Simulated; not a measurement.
**Sn3Se: energies, forces and stress near the listed structure**

A set of self-consistent runs on Sn3Se under moves of single atoms, further strains and shifts, swapped elements, distortions that keep the symmetry, other functionals, to map its energy surface near the listed cell.

Method: DFT PBE, scalar-relativistic, plane waves, PAW.

### 1 The starting structure

It takes space group Fm-3m (No. 225, cubic). Conventional cell: a = 7.466 Å, b = 7.466 Å, c = 7.466 Å, α = 90.00°, β = 90.00°, γ = 90.00°. Sn (site symmetry -43m) has 4 Se at 3.23 Å and 4 Sn at 3.23 Å as nearest neighbours. Around Sn (site symmetry m-3m) lie 8 Sn at 3.23 Å. Se (site symmetry m-3m) is surrounded by 8 Sn at 3.23 Å.

Coordinates:

```
CELL_PARAMETERS angstrom
0.00000 3.73314 3.73314
3.73314 0.00000 3.73314
3.73314 3.73314 0.00000
ATOMIC_POSITIONS crystal
Sn 0.25000 0.25000 0.25000
Sn 0.75000 0.75000 0.75000
Sn 0.50000 0.50000 0.50000
Se 0.00000 0.00000 0.00000
```

The structure comes from the Materials Project (structure only).

### 2 A change within a subgroup

What differs from the listed cell: strain xx, yy, zz, yz, xz, xy = -3.2, -3.2, -1.7, +0.0, +0.0, +0.0 %; atoms moved by 0.03 Å root mean square, at most 0.03 Å.

input.yaml

```yaml
crystal:
  lattice:
    - [0.0, 3.6133416016, 3.6693386716]
    - [3.6133416016, 0.0, 3.6693386716]
    - [3.6133416016, 3.6133416016, 0.0]
  atoms:
    - { symbol: Sn, position: [0.2539976854, 0.2539976854, 0.2460023146] }
    - { symbol: Sn, position: [0.7539976854, 0.7539976854, 0.7460023146] }
    - { symbol: Sn, position: [0.4965739385, 0.4965739385, 0.5034260615] }
    - { symbol: Se, position: [-0.0045693093, -0.0045693093, 0.0045693093] }
basis:
  ecutwfc: 420
kpoints:
  mp_grid: { grid: [10, 10, 10] }
hamiltonian:
  xc: pbe
scf:
  occupations: { method: gaussian, width: 0.1 }
output:
  forces: true
  stress: true
  eigenvalues: true
```

Output, shortened:

```text
Warning: RAYON_NUM_THREADS=1 ignored (pool sized by the plan → 1); use --threads N
[...]
Pseudopotentials: kind: paw
Pseudopotential: Sn, paw, valence charge 14, recommended cutoff 420 eV (normal), Sn.paw
Pseudopotential: Se, paw, valence charge 16, recommended cutoff 420 eV (normal), Se.paw
Functional definition: PBE
[...]
Crystal: 4 atoms, lattice volume = 95.816 Å³
Basis set: ecut = 420 eV, 1869 PW (Γ), exchange–correlation on 72×72×72 points (8 copies of the dense FFT grid, shifted against one another)
Bands: 35, of which v1, the nominal top of the filled ones, is band 29 counted from 1 (28 counted from 0)
Symmetry: 8 space group operations
Space group: I4mm (ITA 107), of the structure as read, at distance tolerance 4.6e-5 Å
k-points: 102 of 1000 (time reversal used)
[...]
SCF iter   1: F=—  HF=-23541.465558 eV  |F-HF|=—  |Δ(HF+E_count)|=         —  Δρ=2.77e-3  dr2=2.03e-2  ethr=1.77e-3  ⟨swp⟩=8.4  Hψ=15933  notcnv=0
[...]
SCF iter   7: F=-23541.458613 eV  HF=-23541.458613 eV  |F-HF|=3.40e-9  |Δ(HF+E_count)|=   1.92e-7  Δρ=4.91e-6  dr2=1.90e-8  ethr=1.72e-10  ⟨swp⟩=7.6  Hψ=16639  notcnv=0
[...]
SCF converged after 7 iterations
Free energy (F): -23541.458613 eV
[...]
E sigma→0 (E₀):  -23541.453095 eV
Entropy (-TS):   -0.011034 eV (-2.759 meV/atom)
Fermi energy:    11.799044 eV
[...]
--- Forces (eV/Å), atoms counted from 1 ---
  atom   1  Sn    -0.00000000     0.00000000    -0.06545442
  atom   2  Sn    -0.00000000    -0.00000000    -0.06545442
  atom   3  Sn    -0.00000000    -0.00000000     0.11903457
  atom   4  Se     0.00000000     0.00000000     0.01186927
[...]
--- Stress (GPa, compression-positive) ---
        5.057848       0.000000       0.000000
        0.000000       5.057848       0.000000
        0.000000      -0.000000       4.650267
  P = ⅓ Tr σ = 4.9220 GPa (49.220 kbar)
--- Band table (eV; the first three rows and the last of 102) ---
[...]
```

Wall time 41 s (1 thread of an Arm CPU, shared host); peak memory 0.5 GiB.

### 3 Another functional, on a distorted cell: r2SCAN

The change: strain xx, yy, zz, yz, xz, xy = +1.6, +1.6, +1.6, +0.0, +0.0, +0.0 %.

input.yaml

```yaml
crystal:
  lattice:
    - [0.0, 3.7942868004, 3.7942868004]
    - [3.7942868004, 0.0, 3.7942868004]
    - [3.7942868004, 3.7942868004, 0.0]
  atoms:
    - { symbol: Sn, position: [0.25, 0.25, 0.25] }
    - { symbol: Sn, position: [0.75, 0.75, 0.75] }
    - { symbol: Sn, position: [0.5, 0.5, 0.5] }
    - { symbol: Se, position: [0.0, 0.0, 0.0] }
basis:
  ecutwfc: 500
kpoints:
  mp_grid: { grid: [10, 10, 10] }
hamiltonian:
  xc: r2scan
scf:
  occupations: { method: gaussian, width: 0.1 }
output:
  forces: true
  stress: true
  eigenvalues: true
```

Output, shortened:

```text
Warning: RAYON_NUM_THREADS=1 ignored (pool sized by the plan → 1); use --threads N
[...]
[... 1 set-up line as earlier in the session ...]
Pseudopotential: Sn, paw, valence charge 14, recommended cutoff 500 eV (meta_gga), Sn.paw
Pseudopotential: Se, paw, valence charge 16, recommended cutoff 500 eV (meta_gga), Se.paw
Functional definition: r2SCAN
[...]
Crystal: 4 atoms, lattice volume = 109.250 Å³
Basis set: ecut = 500 eV, 2733 PW (Γ), exchange–correlation on 160×160×160 points (64 copies of the dense FFT grid, shifted against one another)
Bands: 35, of which v1, the nominal top of the filled ones, is band 29 counted from 1 (28 counted from 0)
Symmetry: 48 space group operations
Space group: Fm-3m (ITA 225), of the structure as read, at distance tolerance 4.8e-5 Å
k-points: 47 of 1000
[...]
SCF iter   1: F=—  HF=-23593.303642 eV  |F-HF|=—  |Δ(HF+E_count)|=         —  Δρ=7.88e-3  dr2=1.42e-1  dr2_τ=3.24e-3  ethr=1.77e-3  ⟨swp⟩=8.5  Hψ=7267  notcnv=0
[...]
SCF iter   8: F=-23593.306165 eV  HF=-23593.306165 eV  |F-HF|=1.82e-10  |Δ(HF+E_count)|=   1.06e-7  Δρ=5.20e-6  dr2=4.61e-8  dr2_τ=2.47e-10  ethr=1.72e-10  ⟨swp⟩=7.2  Hψ=6807  notcnv=0
[...]
SCF converged after 8 iterations
Free energy (F): -23593.306165 eV
[...]
E sigma→0 (E₀):  -23593.300410 eV
Entropy (-TS):   -0.011511 eV (-2.878 meV/atom)
Fermi energy:    9.700037 eV
[...]
--- Forces (eV/Å), atoms counted from 1 ---
  atom   1  Sn    -0.00000000    -0.00000000     0.00000000
  atom   2  Sn    -0.00000000    -0.00000000    -0.00000000
  atom   3  Sn     0.00000000    -0.00000000    -0.00000000
  atom   4  Se    -0.00000000     0.00000000     0.00000000
[...]
--- Stress (GPa, compression-positive) ---
       -3.295497      -0.000000       0.000000
       -0.000000      -3.295497       0.000000
        0.000000      -0.000000      -3.295497
  P = ⅓ Tr σ = -3.2955 GPa (-32.955 kbar)
--- Band table (eV; the first three rows and the last of 47) ---
[...]
```

It took 27 s on 1 thread of an Arm CPU, shared host; peak memory 0.72 GiB.

### 4 A distortion of lower symmetry

What differs from the listed cell: strain xx, yy, zz, yz, xz, xy = -2.2, -2.2, -2.2, -4.0, -4.0, +4.0 %; atoms moved by 0.10 Å root mean square, at most 0.14 Å.

input.yaml

```yaml
crystal:
  lattice:
    - [0.0, 3.5007128281, 3.5007128281]
    - [3.5007128281, 0.0, 3.5007128281]
    - [3.7993638681, 3.7993638681, -0.29865104]
  atoms:
    - { symbol: Sn, position: [0.2390642058, 0.2390642058, 0.2828073827] }
    - { symbol: Sn, position: [0.7609357942, 0.7609357942, 0.7171926173] }
    - { symbol: Sn, position: [0.5, 0.5, 0.5] }
    - { symbol: Se, position: [0.0, 0.0, 0.0] }
basis:
  ecutwfc: 420
kpoints:
  mp_grid: { grid: [9, 9, 10] }
hamiltonian:
  xc: pbe
scf:
  occupations: { method: gaussian, width: 0.1 }
output:
  forces: true
  stress: true
  eigenvalues: true
  populations: true
```

Output, shortened:

```text
Warning: crystal.symmetry: narrowed to the stabiliser of the k-point mesh — unitary ops 12 → 4; excluded 8 operations that carry a point of the 9×9×10 mesh (shift [0, 0, 0]) off the mesh (the run samples exactly the mesh kpoints.mp_grid names, as under crystal.symmetry.detect: false, and [...]
Warning: RAYON_NUM_THREADS=1 ignored (pool sized by the plan → 1); use --threads N
[...]
[... 4 set-up lines as earlier in the session ...]
[...]
Crystal: 4 atoms, lattice volume = 96.782 Å³
Basis set: ecut = 420 eV, 1857 PW (Γ), exchange–correlation on 72×72×72 points (8 copies of the dense FFT grid, shifted against one another)
Bands: 35, of which v1, the nominal top of the filled ones, is band 29 counted from 1 (28 counted from 0)
Symmetry: 4 space group operations
k-points: 230 of 810
[...]
SCF iter   1: F=—  HF=-23541.292383 eV  |F-HF|=—  |Δ(HF+E_count)|=         —  Δρ=2.24e-3  dr2=1.11e-2  ethr=1.77e-3  ⟨swp⟩=8.0  Hψ=35852  notcnv=0
[...]
SCF iter   7: F=-23541.287351 eV  HF=-23541.287351 eV  |F-HF|=4.24e-8  |Δ(HF+E_count)|=   3.84e-7  Δρ=7.49e-6  dr2=9.60e-8  ethr=1.72e-10  ⟨swp⟩=7.8  Hψ=40229  notcnv=0
[...]
SCF converged after 7 iterations
Free energy (F): -23541.287351 eV
[...]
E sigma→0 (E₀):  -23541.281033 eV
Entropy (-TS):   -0.012636 eV (-3.159 meV/atom)
Fermi energy:    11.629799 eV
[...]
--- Forces (eV/Å), atoms counted from 1 ---
  atom   1  Sn    -0.37398766    -0.37398766     0.37139614
  atom   2  Sn     0.37398766     0.37398766    -0.37139614
  atom   3  Sn     0.00000000     0.00000000     0.00000000
  atom   4  Se     0.00000000     0.00000000     0.00000000
[...]
--- Stress (GPa, compression-positive) ---
        5.594039      -0.989485       1.072613
       -0.989485       5.594039       1.072613
        1.072613       1.072613       5.366938
  P = ⅓ Tr σ = 5.5183 GPa (55.183 kbar)
--- Band table (eV; the first three rows and the last of 230) ---
[...]
--- Löwdin populations: 4 sites ---
  site symbol       q [e]
     0     Sn     13.7929
     1     Sn     13.7929
     2     Sn     13.9979
     3     Se     16.2356
  spilling = 0.003118 (of n_electrons = 58.000000)
```

Wall time 66 s (1 thread of an Arm CPU, shared host); peak memory 0.72 GiB.

By site:

```
atom  Löwdin electrons
 Sn1             13.79
 Sn2             13.79
 Sn3             14.00
 Se4             16.24
```

The Löwdin counts miss 0.18 of the 58 electrons, which the atomic orbitals do not span, so they are no charges.

### 5 A single atom displaced

What differs from the listed cell: atom 2 (Sn) moved by 0.15 Å.

input.yaml

```yaml
crystal:
  lattice:
    - [0.0, 3.733138, 3.733138]
    - [3.733138, 0.0, 3.733138]
    - [3.733138, 3.733138, 0.0]
  atoms:
    - { symbol: Sn, position: [0.25, 0.25, 0.25] }
    - { symbol: Sn, position: [0.7290497967, 0.7619711621, 0.7767603287] }
    - { symbol: Sn, position: [0.5, 0.5, 0.5] }
    - { symbol: Se, position: [0.0, 0.0, 0.0] }
basis:
  ecutwfc: 420
kpoints:
  mp_grid: { grid: [8, 8, 8] }
hamiltonian:
  xc: pbe
scf:
  occupations: { method: gaussian, width: 0.1 }
output:
  forces: true
  stress: true
  eigenvalues: true
  populations: true
```

Output:

```text
Warning: RAYON_NUM_THREADS=1 ignored (pool sized by the plan → 1); use --threads N
Engine: dft, aarch64-unknown-linux-gnu
[... 4 set-up lines as earlier in the session ...]
  parameter kappa = 0.804
  parameter beta = 0.06672455060314922
  exchange = pbe_x(kappa = kappa, mu = beta*pi^2/3)
  correlation = pbe_c(beta = beta)
Crystal: 4 atoms, lattice volume = 104.052 Å³
Basis set: ecut = 420 eV, 2085 PW (Γ), exchange–correlation on 72×72×72 points (8 copies of the dense FFT grid, shifted against one another)
Bands: 35, of which v1, the nominal top of the filled ones, is band 29 counted from 1 (28 counted from 0)
Symmetry: 1 space group operations
Space group: P1 (ITA 1), of the structure as read, at distance tolerance 4.7e-5 Å
k-points: 260 of 512 (time reversal used)
Non-local potential: Sn, projectors of the file, l = 0: 2, l = 1: 2, l = 2: 2, l = 3: 2
Non-local potential: Se, projectors of the file, l = 0: 2, l = 1: 2, l = 2: 3, l = 3: 1
PAW form: soft (Blöchl's): semilocal exchange-correlation on the pseudo side does not see the compensation charge
PAW one-centre angular grid: Sn, 590 points (default); XC on 64 Gauss nodes
PAW one-centre angular grid: Se, 590 points (default); XC on 64 Gauss nodes
Initial density: superposition of atomic densities (neutral atoms: chi_scale 0, normalization atom), corrected by the library's trained network
Initial wavefunctions: pseudopotential atomic-orbital guess
Functional: x = pbe(κ = 0.804, μ = 0.2195149727645171), c = pbe(β = 0.06672455060314922)
SCF iter   1: F=—  HF=-23541.571271 eV  |F-HF|=—  |Δ(HF+E_count)|=         —  Δρ=2.96e-3  dr2=2.72e-2  ethr=1.77e-3  ⟨swp⟩=8.5  Hψ=40453  notcnv=0
preconditioner: auto → Kerker (q_TF=auto, 2.475 Å⁻¹)  [metal: Δε(μ)=0.017 eV  Ē_g=18.000 eV  σ=0.100 eV  W_gap=0.10  n_scr=26 (ndim 8)  ℏωp=25.2 eV  f_vac=0.000  D(μ)=2.12/eV (n_scr^D=14)]
SCF iter   2: F=—  HF=-23541.564601 eV  |F-HF|=—  |Δ(HF+E_count)|=   6.67e-3  Δρ=1.35e-3  dr2=5.78e-3  ethr=4.70e-5  ⟨swp⟩=1.8  Hψ=13776  notcnv=0
SCF iter   3: F=—  HF=-23541.563332 eV  |F-HF|=—  |Δ(HF+E_count)|=   1.27e-3  Δρ=5.56e-4  dr2=7.75e-4  ethr=9.96e-6  ⟨swp⟩=2.1  Hψ=16032  notcnv=0
SCF iter   4: F=—  HF=-23541.563143 eV  |F-HF|=—  |Δ(HF+E_count)|=   1.89e-4  Δρ=2.98e-4  dr2=1.17e-4  ethr=1.34e-6  ⟨swp⟩=2.0  Hψ=10096  notcnv=0
SCF iter   5: F=—  HF=-23541.563121 eV  |F-HF|=—  |Δ(HF+E_count)|=   2.20e-5  Δρ=8.21e-5  dr2=7.33e-6  ethr=2.03e-7  ⟨swp⟩=2.0  Hψ=12120  notcnv=0
SCF iter   6: F=—  HF=-23541.563115 eV  |F-HF|=—  |Δ(HF+E_count)|=   6.13e-6  Δρ=3.23e-5  dr2=1.18e-6  ethr=1.26e-8  ⟨swp⟩=2.0  Hψ=16316  notcnv=0
```

It took 1.8 min on 1 thread of an Arm CPU, shared host.

Time ran out before the run ended; nothing from it is used below.

### 6 One element swapped, cell strained: Sn → Pb, first probe

What differs from the listed cell: Pb takes all sites of Sn, and lengths are scaled by 1.023 as a first guess of the size; strain xx, yy, zz, yz, xz, xy = +0.3, +0.3, +0.3, +0.0, +0.0, +0.0 %.

input.yaml

```yaml
crystal:
  lattice:
    - [0.0, 3.8311617783, 3.8311617783]
    - [3.8311617783, 0.0, 3.8311617783]
    - [3.8311617783, 3.8311617783, 0.0]
  atoms:
    - { symbol: Pb, position: [0.25, 0.25, 0.25] }
    - { symbol: Pb, position: [0.75, 0.75, 0.75] }
    - { symbol: Pb, position: [0.5, 0.5, 0.5] }
    - { symbol: Se, position: [0.0, 0.0, 0.0] }
basis:
  ecutwfc: 420
kpoints:
  mp_grid: { grid: [4, 4, 4] }
hamiltonian:
  xc: pbe
scf:
  occupations: { method: gaussian, width: 0.1 }
output:
  forces: true
  stress: true
  eigenvalues: true
```

Output, shortened:

```text
Warning: RAYON_NUM_THREADS=1 ignored (pool sized by the plan → 1); use --threads N
[...]
[... 1 set-up line as earlier in the session ...]
Pseudopotential: Pb, paw, valence charge 14, recommended cutoff 420 eV (normal), Pb.paw
[... 2 set-up lines as earlier in the session ...]
[...]
Crystal: 4 atoms, lattice volume = 112.466 Å³
Basis set: ecut = 420 eV, 2133 PW (Γ), exchange–correlation on 80×80×80 points (8 copies of the dense FFT grid, shifted against one another)
Bands: 35, of which v1, the nominal top of the filled ones, is band 29 counted from 1 (28 counted from 0)
[... 2 set-up lines as earlier in the session ...]
k-points: 8 of 64
[...]
SCF iter   1: F=—  HF=-41188.198862 eV  |F-HF|=—  |Δ(HF+E_count)|=         —  Δρ=5.75e-3  dr2=1.03e-1  ethr=1.77e-3  ⟨swp⟩=10.1  Hψ=1376  notcnv=0
[...]
SCF iter   7: F=-41188.171299 eV  HF=-41188.171299 eV  |F-HF|=1.62e-9  |Δ(HF+E_count)|=   3.67e-8  Δρ=2.11e-6  dr2=7.04e-9  ethr=1.72e-10  ⟨swp⟩=4.5  Hψ=900  notcnv=0
[...]
SCF converged after 7 iterations
Free energy (F): -41188.171299 eV
[...]
E sigma→0 (E₀):  -41188.165969 eV
Entropy (-TS):   -0.010659 eV (-2.665 meV/atom)
Fermi energy:    10.942087 eV
[...]
--- Forces (eV/Å), atoms counted from 1 ---
  atom   1  Pb    -0.00000000    -0.00000000    -0.00000000
  atom   2  Pb    -0.00000000    -0.00000000    -0.00000000
  atom   3  Pb     0.00000000     0.00000000     0.00000000
  atom   4  Se    -0.00000000    -0.00000000    -0.00000000
[...]
--- Stress (GPa, compression-positive) ---
        2.718091       0.000000      -0.000000
        0.000000       2.718091      -0.000000
       -0.000000      -0.000000       2.718091
  P = ⅓ Tr σ = 2.7181 GPa (27.181 kbar)
--- Band table (eV; the first three rows and the last of 8) ---
[...]
```

It took 2.7 s on 1 thread of an Arm CPU, shared host; peak memory 0.36 GiB.

### 7 Substitution of an element, cell strained: Sn → Pb

Edit input.yaml of step 6 so:

```diff
@@ -13,3 +13,3 @@
 kpoints:
-  mp_grid: { grid: [4, 4, 4] }
+  mp_grid: { grid: [10, 10, 10] }
 hamiltonian:
```

Output, shortened:

```text
Warning: RAYON_NUM_THREADS=1 ignored (pool sized by the plan → 1); use --threads N
[...]
[... 4 set-up lines as earlier in the session ...]
[...]
Crystal: 4 atoms, lattice volume = 112.466 Å³
Basis set: ecut = 420 eV, 2133 PW (Γ), exchange–correlation on 80×80×80 points (8 copies of the dense FFT grid, shifted against one another)
Bands: 35, of which v1, the nominal top of the filled ones, is band 29 counted from 1 (28 counted from 0)
[... 2 set-up lines as earlier in the session ...]
k-points: 47 of 1000
[...]
SCF iter   1: F=—  HF=-41188.274963 eV  |F-HF|=—  |Δ(HF+E_count)|=         —  Δρ=2.34e-3  dr2=1.79e-2  ethr=1.77e-3  ⟨swp⟩=9.3  Hψ=7977  notcnv=0
[...]
SCF iter   7: F=-41188.268710 eV  HF=-41188.268710 eV  |F-HF|=3.14e-9  |Δ(HF+E_count)|=   2.12e-9  Δρ=3.22e-6  dr2=1.05e-8  ethr=1.72e-10  ⟨swp⟩=9.3  Hψ=7817  notcnv=0
[...]
SCF converged after 7 iterations
Free energy (F): -41188.268710 eV
[...]
E sigma→0 (E₀):  -41188.261001 eV
Entropy (-TS):   -0.015419 eV (-3.855 meV/atom)
Fermi energy:    10.688968 eV
[...]
--- Forces (eV/Å), atoms counted from 1 ---
  atom   1  Pb    -0.00000000     0.00000000    -0.00000000
  atom   2  Pb    -0.00000000     0.00000000     0.00000000
  atom   3  Pb     0.00000000    -0.00000000    -0.00000000
  atom   4  Se    -0.00000000     0.00000000    -0.00000000
[...]
--- Stress (GPa, compression-positive) ---
        1.793476       0.000000      -0.000000
        0.000000       1.793476      -0.000000
        0.000000      -0.000000       1.793476
  P = ⅓ Tr σ = 1.7935 GPa (17.935 kbar)
--- Band table (eV; the first three rows and the last of 47) ---
[...]
```

It took 12 s on 1 thread of an Arm CPU, shared host; peak memory 0.45 GiB.

### 8 A change within the space group

Against the listed cell: strain xx, yy, zz, yz, xz, xy = +2.4, +2.4, +2.4, +0.0, +0.0, +0.0 %.

input.yaml

```yaml
crystal:
  lattice:
    - [0.0, 3.8222853354, 3.8222853354]
    - [3.8222853354, 0.0, 3.8222853354]
    - [3.8222853354, 3.8222853354, 0.0]
  atoms:
    - { symbol: Sn, position: [0.25, 0.25, 0.25] }
    - { symbol: Sn, position: [0.75, 0.75, 0.75] }
    - { symbol: Sn, position: [0.5, 0.5, 0.5] }
    - { symbol: Se, position: [0.0, 0.0, 0.0] }
basis:
  ecutwfc: 420
kpoints:
  mp_grid: { grid: [10, 10, 10] }
hamiltonian:
  xc: pbe
scf:
  occupations: { method: gaussian, width: 0.1 }
output:
  forces: true
  stress: true
  eigenvalues: true
```

Output, shortened:

```text
Warning: RAYON_NUM_THREADS=1 ignored (pool sized by the plan → 1); use --threads N
[...]
[... 4 set-up lines as earlier in the session ...]
[...]
Crystal: 4 atoms, lattice volume = 111.686 Å³
Basis set: ecut = 420 eV, 2133 PW (Γ), exchange–correlation on 80×80×80 points (8 copies of the dense FFT grid, shifted against one another)
Bands: 35, of which v1, the nominal top of the filled ones, is band 29 counted from 1 (28 counted from 0)
[... 2 set-up lines as earlier in the session ...]
k-points: 47 of 1000
[...]
SCF iter   1: F=—  HF=-23541.497429 eV  |F-HF|=—  |Δ(HF+E_count)|=         —  Δρ=2.71e-3  dr2=2.53e-2  ethr=1.77e-3  ⟨swp⟩=8.0  Hψ=7066  notcnv=0
[...]
SCF iter   7: F=-23541.490298 eV  HF=-23541.490298 eV  |F-HF|=1.53e-8  |Δ(HF+E_count)|=   2.28e-9  Δρ=6.21e-6  dr2=2.73e-8  ethr=1.72e-10  ⟨swp⟩=7.2  Hψ=7851  notcnv=0
[...]
SCF converged after 7 iterations
Free energy (F): -23541.490298 eV
[...]
E sigma→0 (E₀):  -23541.482913 eV
Entropy (-TS):   -0.014771 eV (-3.693 meV/atom)
Fermi energy:    9.488769 eV
[...]
--- Forces (eV/Å), atoms counted from 1 ---
  atom   1  Sn     0.00000000    -0.00000000    -0.00000000
  atom   2  Sn     0.00000000    -0.00000000     0.00000000
  atom   3  Sn     0.00000000    -0.00000000     0.00000000
  atom   4  Se    -0.00000000     0.00000000    -0.00000000
[...]
--- Stress (GPa, compression-positive) ---
       -3.109917      -0.000000       0.000000
       -0.000000      -3.109917      -0.000000
       -0.000000      -0.000000      -3.109917
  P = ⅓ Tr σ = -3.1099 GPa (-31.099 kbar)
--- Band table (eV; the first three rows and the last of 47) ---
[...]
```

Run time: 11 s. Hardware: 1 thread of an Arm CPU, shared host; peak memory 0.45 GiB.

### 9 All points side by side

```
step                                                case  energy (meV/atom)  pressure (GPa)  largest force (eV/Å)  gap on the mesh (eV)
   2                          a change within a subgroup               +0.0             4.9                  0.12                  0.00
   3     another functional, on a distorted cell: r2SCAN                n/a            -3.3                  0.00                  0.00
   4                      a distortion of lower symmetry             +43.0*             5.5                  0.65                  0.00
   5                             a single atom displaced            timeout                                                            
   7  substitution of an element, cell strained: Sn → Pb                n/a             1.8                  0.00                  0.00
   8                     a change within the space group               -7.5            -3.1                  0.00                  0.00
```

Energies are counted from step 2, with the smearing taken to zero; a star marks another k mesh, which can shift energies by itself, so starred rows don't rank against the others. Other atoms or functionals have another zero of energy (n/a). A gap of 0.00 means none on the mesh at this level.

In words: Among the distorted cells of the listed formula and level the largest force, 0.65 eV/Å, comes in step 4, shared by 2 atoms. The distorted cells of the listed formula and level show no gap on the mesh. Spin-orbit coupling is left out for Pb.
